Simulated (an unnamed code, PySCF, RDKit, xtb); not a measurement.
# Solving C2H11B2N, step by step, part 3 of 3

Only the formula C2H11B2N is given. Aim: find the structure of lowest free energy at 298.15 K, then its properties.

xtb, the unnamed code and PySCF; isolated molecules.

**14. Frequencies after a tight-binding relaxation (GFN2-xTB)**

start.xyz

```xyz
16
c586b
C     -0.223586     0.596314    -0.103957
C     -0.773078     0.077781    -2.780234
B      0.129949    -2.291577    -1.061862
B     -0.164252    -0.377214    -1.372295
N      1.171828    -1.193706    -1.488386
H      0.282923    -2.681144     0.059751
H     -0.126861    -3.067753    -1.936384
H      1.897335    -0.983423    -0.810589
H      1.567497    -1.294789    -2.417480
H     -0.912276    -1.492511    -1.002656
H     -1.251379     0.905987     0.121613
H      0.344129     1.517021    -0.302375
H      0.186264     0.149766     0.812148
H     -0.242992     0.964632    -3.156884
H     -0.709642    -0.696267    -3.557064
H     -1.829576     0.359437    -2.692948
```

On the command line:

```console
xtb start.xyz --gfn 2 --ohess tight
```

Log (excerpt; [...] marks lines left out):

```text
[...]
         ::                     SUMMARY                     ::
         :::::::::::::::::::::::::::::::::::::::::::::::::::::
         :: total energy             -15.301428562426 Eh    ::
         :: gradient norm              0.000115242208 Eh/a0 ::
         :: HOMO-LUMO gap              7.937315550004 eV    ::
         ::.................................................::
         :: SCC energy               -15.501146125672 Eh    ::
         :: -> isotropic ES            0.058412001774 Eh    ::
         :: -> anisotropic ES          0.009014377900 Eh    ::
         :: -> anisotropic XC          0.007100967307 Eh    ::
         :: -> dispersion             -0.008769913546 Eh    ::
         :: repulsion energy           0.199717563246 Eh    ::
         :: add. restraining           0.000000000000 Eh    ::
         :: total charge               0.000000000000 e     ::
         :::::::::::::::::::::::::::::::::::::::::::::::::::::
[...]
          | TOTAL ENERGY              -15.301428562427 Eh   |
          | TOTAL ENTHALPY            -15.156466744024 Eh   |
          | TOTAL FREE ENERGY         -15.194718653480 Eh   |
          | GRADIENT NORM               0.000115137109 Eh/α |
[...]
```

**15. Electronic excitations (TD-PBE0/def2-SVPD)**

An in-house driver calls PySCF's response routines at TD-PBE0/def2-SVPD; it has no typed input.

Log:

```text
coarse grid: 12232 points
cycle   1  E = -186.9023902320  dE =  2.215e-01  |g| = 4.628e-01  |ddm| = 7.376e+00
cycle   2  E = -186.8977572194  dE =  4.633e-03  |g| = 4.954e-01  |ddm| = 1.800e+00
cycle   3  E = -186.9650423497  dE = -6.729e-02  |g| = 3.785e-02  |ddm| = 8.622e-01
cycle   4  E = -186.9654151714  dE = -3.728e-04  |g| = 1.853e-02  |ddm| = 1.382e-01
cycle   5  E = -186.9655145249  dE = -9.935e-05  |g| = 3.016e-03  |ddm| = 4.609e-02
cycle   6  E = -186.9655161510  dE = -1.626e-06  |g| = 1.349e-03  |ddm| = 7.573e-03
final grid: 114920 points
cycle   7  E = -186.9858172992  dE = -4.421e-05  |g| = 8.080e-03  |ddm| = 2.396e-01
cycle   8  E = -186.9858107472  dE =  6.552e-06  |g| = 9.649e-03  |ddm| = 3.571e-02
cycle   9  E = -186.9858343609  dE = -2.361e-05  |g| = 5.959e-04  |ddm| = 1.537e-02
cycle  10  E = -186.9858344481  dE = -8.719e-08  |g| = 1.461e-04  |ddm| = 1.297e-03
cycle  11  E = -186.9858344520  dE = -3.964e-09  |g| = 5.640e-05  |ddm| = 4.078e-04
cycle  12  E = -186.9858344529  dE = -8.648e-10  |g| = 6.719e-06  |ddm| = 1.247e-04
converged SCF energy = -186.9858344529

Static polarisability (au): isotropic 65.338, principal 57.657 65.978 72.379

Singlet excitations
state   eV       nm        f      main configurations
  1   7.6906    161.2   0.03804   H->L 0.99
  2   7.9922    155.1   0.03196   H-1->L 0.96
  3   8.0702    153.6   0.00037   H-2->L 0.94
  4   8.1525    152.1   0.02894   H-3->L 0.94
  5   8.5624    144.8   0.01207   H->L+1 0.88
  6   8.8858    139.5   0.00966   H->L+4 0.76, H-2->L+1 0.13
  7   8.9091    139.2   0.00020   H-1->L+1 0.65, H->L+3 0.31
  8   8.9569    138.4   0.01759   H->L+3 0.65, H-1->L+1 0.26

Triplet excitations (Tamm-Dancoff, eV): 7.5769 7.8059 7.8797
```

The roots found:

| excited state | energy (eV) | strength |
| --- | --- | --- |
| 1 | 7.691 | 0.0380 |
| 2 | 7.992 | 0.0320 |
| 3 | 8.070 | 0.0004 |
| 4 | 8.152 | 0.0289 |
| 5 | 8.562 | 0.0121 |
| 6 | 8.886 | 0.0097 |
| 7 | 8.909 | 0.0002 |
| 8 | 8.957 | 0.0176 |

**16. NMR shieldings (GIAO PBE0/pcSseg-1)**

An in-house driver calls PySCF's response routines at GIAO PBE0/pcSseg-1; it has no typed input.

Log:

```text
coarse grid: 12232 points
cycle   1  E = -186.9961964967  dE =  2.657e-01  |g| = 4.775e-01  |ddm| = 3.259e+00
cycle   2  E = -186.9923470809  dE =  3.849e-03  |g| = 5.078e-01  |ddm| = 9.346e-01
cycle   3  E = -187.0612277824  dE = -6.888e-02  |g| = 3.721e-02  |ddm| = 4.898e-01
cycle   4  E = -187.0615803647  dE = -3.526e-04  |g| = 1.773e-02  |ddm| = 6.711e-02
cycle   5  E = -187.0616684021  dE = -8.804e-05  |g| = 2.987e-03  |ddm| = 1.751e-02
cycle   6  E = -187.0616698254  dE = -1.423e-06  |g| = 1.375e-03  |ddm| = 2.808e-03
final grid: 114920 points
cycle   7  E = -187.0825365976  dE = -4.432e-05  |g| = 8.240e-03  |ddm| = 2.726e-02
cycle   8  E = -187.0825302541  dE =  6.344e-06  |g| = 9.824e-03  |ddm| = 1.513e-02
cycle   9  E = -187.0825539564  dE = -2.370e-05  |g| = 6.029e-04  |ddm| = 8.136e-03
cycle  10  E = -187.0825540413  dE = -8.492e-08  |g| = 1.507e-04  |ddm| = 5.589e-04
cycle  11  E = -187.0825540452  dE = -3.905e-09  |g| = 5.591e-05  |ddm| = 1.283e-04
cycle  12  E = -187.0825540461  dE = -8.456e-10  |g| = 5.834e-06  |ddm| = 5.705e-05
converged SCF energy = -187.0825540461

GIAO shielding tensors (ppm)
atom      isotropic    diamagn.    paramagn.     s11        s22        s33       span
  0 C      180.876     252.666     -71.790    170.658    179.721    192.249     21.591
  1 C      180.879     248.833     -67.954    170.649    179.728    192.259     21.609
  2 B      129.190     197.269     -68.079    116.842    124.681    146.048     29.206
  3 B      116.005     190.225     -74.220     87.023    111.990    149.002     61.979
  4 N      234.525     321.213     -86.688    196.629    235.832    271.114     74.484
  5 H       29.699      30.650      -0.951     26.920     27.387     34.790      7.870
  6 H       29.699      29.645       0.054     26.920     27.386     34.790      7.870
  7 H       29.932      33.633      -3.701     23.147     24.964     41.684     18.537
  8 H       29.932      29.903       0.028     23.147     24.963     41.685     18.538
  9 H       31.561      32.299      -0.738     28.784     30.365     35.535      6.751
 10 H       30.940      32.208      -1.268     26.792     28.351     37.676     10.884
 11 H       31.298      32.383      -1.084     27.558     28.656     37.681     10.122
 12 H       31.855      33.486      -1.630     27.118     29.972     38.476     11.358
 13 H       31.298      29.660       1.638     27.557     28.656     37.680     10.123
 14 H       31.856      28.795       3.061     27.118     29.973     38.477     11.358
 15 H       30.939      29.583       1.356     26.793     28.349     37.677     10.884
```

Isotropic shieldings (absolute, not shifts):

| atoms | shielding (ppm) |
| --- | --- |
| C1 | 180.9 |
| C2 | 180.9 |
| B3 | 129.2 |
| B4 | 116.0 |
| N5 | 234.5 |
| H6 | 29.70 |
| H7 | 29.70 |
| H8 | 29.93 |
| H9 | 29.93 |
| H10 | 31.56 |
| H11 | 30.94 |
| H12 | 31.30 |
| H13 | 31.86 |
| H14 | 31.30 |
| H15 | 31.86 |
| H16 | 30.94 |

**17. The cation at the same geometry (PBE0/def2-SVPD)**

input.yaml

```yaml
crystal:
  periodic: [false, false, false]
  atoms:
    - {symbol: C, position_ang: [-0.223586, 0.596314, -0.103957]}
    - {symbol: C, position_ang: [-0.773078, 0.077781, -2.780234]}
    - {symbol: B, position_ang: [0.129949, -2.291577, -1.061862]}
    - {symbol: B, position_ang: [-0.164252, -0.377214, -1.372295]}
    - {symbol: "N", position_ang: [1.171828, -1.193706, -1.488386]}
    - {symbol: H, position_ang: [0.282923, -2.681144, 0.059751]}
    - {symbol: H, position_ang: [-0.126861, -3.067753, -1.936384]}
    - {symbol: H, position_ang: [1.897335, -0.983423, -0.810589]}
    - {symbol: H, position_ang: [1.567497, -1.294789, -2.417480]}
    - {symbol: H, position_ang: [-0.912276, -1.492511, -1.002656]}
    - {symbol: H, position_ang: [-1.251379, 0.905987, 0.121613]}
    - {symbol: H, position_ang: [0.344129, 1.517021, -0.302375]}
    - {symbol: H, position_ang: [0.186264, 0.149766, 0.812148]}
    - {symbol: H, position_ang: [-0.242992, 0.964632, -3.156884]}
    - {symbol: H, position_ang: [-0.709642, -0.696267, -3.557064]}
    - {symbol: H, position_ang: [-1.829576, 0.359437, -2.692948]}
basis:
  gaussian:
    orbitals: def2-SVPD
total_charge: 1
magnetization:
  spin_polarized: true
  initial_magnetization: 1
hamiltonian:
  xc: pbe0
```

On the command line:

```console
dft run input.yaml --threads 2 --pin off --max-ram 4350MiB --events-out events.jsonl --progress --plain --runs-dir runs
```

Log (excerpt; [...] marks lines left out):

```text
Warning: RAYON_NUM_THREADS=2 ignored (pool sized by the plan → 2); use --threads N
Functional definition: PBE0
  name "PBE0"
[...]
1535 factors; their error is unknown
[...]
mean field -5077.57161500 eV, -186.5973151498 hartree, gradient 1.3e-5 eV, S^2 0.754257; 6 other end points of the search recorded, 0 dependent functions left out
reference -5077.57165179 eV, -186.5973165016 hartree; 20, 19 occupied and 168, 169 virtual orbitals, 1535 factors
Total energy: -5077.57165179 eV, -186.5973165016 hartree
```

Run time: 17 s. Hardware: 2 threads of Arm Neoverse V1, shared host; peak memory 0.58 GiB.

Difference from the parent: 10.57 eV.

**18. The anion at the same geometry (PBE0/def2-SVPD)**

input.yaml: that of step 17 with these lines changed.

```diff
@@ -1 +1,3 @@
+basis:
+  gaussian: {orbitals: def2-SVPD}
 crystal:
@@ -7,3 +9,3 @@
     - {symbol: B, position_ang: [-0.164252, -0.377214, -1.372295]}
-    - {symbol: "N", position_ang: [1.171828, -1.193706, -1.488386]}
+    - {symbol: N, position_ang: [1.171828, -1.193706, -1.488386]}
     - {symbol: H, position_ang: [0.282923, -2.681144, 0.059751]}
@@ -19,10 +21,5 @@
     - {symbol: H, position_ang: [-1.829576, 0.359437, -2.692948]}
-basis:
-  gaussian:
-    orbitals: def2-SVPD
-total_charge: 1
-magnetization:
-  spin_polarized: true
-  initial_magnetization: 1
-hamiltonian:
-  xc: pbe0
+total_charge: -1
+magnetization: {spin_polarized: true, initial_magnetization: 1}
+hamiltonian: {xc: {name: PBE0}}
+scf: {lower_state_search: off}
```

On the command line:

```console
dft run input.yaml --threads 2 --pin off --max-ram 4350MiB --events-out events.jsonl --progress --plain --runs-dir runs
```

Log (excerpt; [...] marks lines left out):

```text
Warning: RAYON_NUM_THREADS=2 ignored (pool sized by the plan → 2); use --threads N
Functional definition: PBE0
  name "PBE0"
[...]
1535 factors; their error is unknown
[...]
mean field -5086.93505020 eV, -186.9414150464 hartree, gradient 2.8e-6 eV, S^2 0.750241; 0 other end points of the search recorded, 0 dependent functions left out
reference -5086.93509702 eV, -186.9414167669 hartree; 21, 20 occupied and 167, 168 virtual orbitals, 1535 factors
Total energy: -5086.93509702 eV, -186.9414167669 hartree
Checks for a lower state left out: stability, starts, cluster_reference, orbital_swaps, neighbouring_geometries, increment
```

It took 8.7 s on 2 threads of Arm Neoverse V1, shared host; peak memory 0.53 GiB.

Parent less the species with the added electron: -1.21 eV. The extra electron isn't bound at this geometry, so the number measures the basis, not the molecule.

**19. The triplet at the same geometry (PBE0/def2-SVPD)**

input.yaml: that of step 18 with these lines changed.

```diff
@@ -9,3 +9,3 @@
     - {symbol: B, position_ang: [-0.164252, -0.377214, -1.372295]}
-    - {symbol: N, position_ang: [1.171828, -1.193706, -1.488386]}
+    - {symbol: "N", position_ang: [1.171828, -1.193706, -1.488386]}
     - {symbol: H, position_ang: [0.282923, -2.681144, 0.059751]}
@@ -21,5 +21,3 @@
     - {symbol: H, position_ang: [-1.829576, 0.359437, -2.692948]}
-total_charge: -1
-magnetization: {spin_polarized: true, initial_magnetization: 1}
+magnetization: {spin_polarized: true, initial_magnetization: 2}
 hamiltonian: {xc: {name: PBE0}}
-scf: {lower_state_search: off}
```

On the command line:

```console
dft run input.yaml --threads 2 --pin off --max-ram 4350MiB --events-out events.jsonl --progress --plain --runs-dir runs
```

Log (excerpt; [...] marks lines left out):

```text
Warning: RAYON_NUM_THREADS=2 ignored (pool sized by the plan → 2); use --threads N
Functional definition: PBE0
  name "PBE0"
[...]
1535 factors; their error is unknown
[...]
mean field -5080.40683343 eV, -186.7015075051 hartree, gradient 1.1e-5 eV, S^2 2.004306; 8 other end points of the search recorded, 0 dependent functions left out
reference -5080.40688664 eV, -186.7015094606 hartree; 21, 19 occupied and 167, 169 virtual orbitals, 1535 factors
Total energy: -5080.40688664 eV, -186.7015094606 hartree
```

It took 41 s on 2 threads of Arm Neoverse V1, shared host; peak memory 0.8 GiB.

It lies 7.73 eV above the singlet.

**20. Results**

The summary covers parts 1 to 3.

| quantity | value |
| --- | --- |
| lowest structure found | hydrogen-bridged, singlet, Cs |
| next finalist | [CH3][BH]12[H][BH]1([CH3])[NH2]2 ‡, singlet, 0.9 kcal/mol higher in G |
| share at equilibrium, among the finalists | 82.4 % |
| funnel | 79 starts, 58 minima at GFN2-xTB, 18 screening runs, 6 relaxed, 3 ranked |
| harmonic wavenumbers, lowest and highest (B3LYP/6-31G*) | 175 and 3615 cm⁻¹ |
| rotational constants, same geometry | 0.1804, 0.1417, 0.1029 cm⁻¹ |
| dipole moment (PBE0/def2-SVPD) | 2.51 D |
| HOMO energy (PBE0/def2-SVPD) | -8.61 eV |
| LUMO energy (PBE0/def2-SVPD) | 0.17 eV |
| HOMO–LUMO gap (PBE0/def2-SVPD) | 8.78 eV |
| lowest excitation (TD-PBE0/def2-SVPD) | 7.69 eV (f = 0.038) |
| lowest triplet excitation, same level, Tamm-Dancoff | 7.58 eV |
| vertical ionisation energy | 10.57 eV |
| vertical electron affinity | -1.21 eV (unbound: the value depends on the basis) |
| vertical triplet less singlet | +7.73 eV |

In words: The search ends on a hydrogen-bridged structure, in which H10 bridges B3 and B4 (1.315 and 1.393 Å). Its margin of 0.9 kcal/mol is inside the likely error of CCSD(T)/def2-SVP + MP2/def2-TZVPP - MP2/def2-SVP with harmonic terms (about 1.5 kcal/mol), so the order of the first two is not settled. HF/STO-3G, r2SCAN-D4/def2-SVP, B3LYP/6-31G*, HF/def2-SVP and MP2/def2-SVP already put its bonding pattern lowest among the structures in one piece; GFN2-xTB favours the singlet [CH3][CH2][NH]1[BH2]2[H][BH2]21 ‡ (c239a, not a finalist). The search is not exhaustive (a finite list of starts, one conformer a finalist), so a lower isomer can't be ruled out. Patterns outside the rules of the enumeration were met only by chance.

‡ marks the bonded skeleton alone, with all bonds drawn single: no Lewis structure was assigned that passes a check against the bond lengths.
